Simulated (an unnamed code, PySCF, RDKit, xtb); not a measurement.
# C2GeN−: a search for the lowest isomer

Task: start from the formula C2GeN− (charge -1), draw up candidate structures, narrow them down in stages, and characterise the one that lies lowest at 298.15 K.

Plan: many cheap relaxations first (GFN2-xTB), then density-functional screening, relaxation at PBE0-D3(BJ)/def2-SVPD, vibrations and a final energy. The numbers are computed, not measured.

7 further runs of the same task are left out: 7 set aside as unsound or not needed.

## Step 1: Drawing up candidates

All bonding patterns within simple valence rules are listed by program: one Lewis structure each, at most two rings and one unusual centre or charged pair. O–O, O–halogen and N–halogen bonds and N–N–N chains are not drawn. That gives 11 candidates.

```csv
label,SMILES,spin
c041,[C-]#[N+][Ge]#[C-],singlet
c089,N#C[C]#[Ge-],singlet
c165,[C-]#C[N+]#[Ge-],singlet
c356,[N-]1[C]2=[Ge]=[C]12,singlet
c407,[C-]#[N+][C]#[Ge-],singlet
c560,[Ge]=[C]1[C-]=N1,triplet
c561,[C-]#[Ge][C]#N,singlet
c667,[C-]#[C][Ge]#[N],singlet
c814,[C-]1=[C]2[Ge-]=[N+]12,singlet
c924,[Ge]=[C]1[C-]=N1,singlet
c957,[C-]1=[N+]2[C-]=[Ge]12,singlet
```

Candidates are built by distance geometry, with a force field where one applies, in up to four conformers (letters a to d). 6 starts with atoms placed at random are added, to find patterns that the rules miss.

**Question.** With final energies at CCSD(T)/def2-TZVPPD, which structure will this search put lowest in free energy, and by what margin?

| quantity | value |
| --- | --- |
| lowest structure found | N#C[C]#[Ge-], singlet, C∞v |
| next finalist | [C][N][C][Ge] ‡, singlet, 30.8 kcal/mol higher in G |
| share at equilibrium, among the finalists | 100.0 % |
| harmonic wavenumbers, lowest and highest (PBE0-D3(BJ)/def2-SVPD) | 161 and 2218 cm⁻¹ |
| rotational constants, same geometry | 0.06009 cm⁻¹ |
| HOMO energy (PBE0/def2-TZVPD) | -1.27 eV |
| LUMO energy (PBE0/def2-TZVPD) | 3.21 eV |
| HOMO–LUMO gap (to an unbound level, set by the basis) (PBE0/def2-TZVPD) | 4.47 eV |
| lowest excitation (TD-PBE0/def2-SVPD) | 2.83 eV (f = 0.000) |
| lowest triplet excitation, same level, Tamm-Dancoff | 2.08 eV |
| vertical detachment energy | 3.08 eV |
| vertical triplet less singlet | +2.14 eV |

The search ends on `N#C[C]#[Ge-]`. The margin of 30.8 kcal/mol over the next finalist is beyond the usual error of the last level; it says nothing of structures that weren't ranked. GFN2-xTB, HF/STO-3G, r2SCAN-D4/def2-SVPD, PBE0-D3(BJ)/def2-SVPD, HF/def2-TZVPPD and MP2/def2-TZVPPD already put its bonding pattern lowest among the structures in one piece. A large T1 diagnostic among the finalists warns that one reference determinant may not suffice. It concerns: the finalist [C][C][N][Ge] ‡ (singlet). In an anion, excitations above the detachment energy lie in the continuum and hang on the basis, so they needn't be bound states. Lowest found is not proven lowest: the search is finite, and each finalist counts with one conformer.

‡ marks the bonded skeleton alone, with all bonds drawn single: no Lewis structure was assigned that passes a check against the bond lengths.
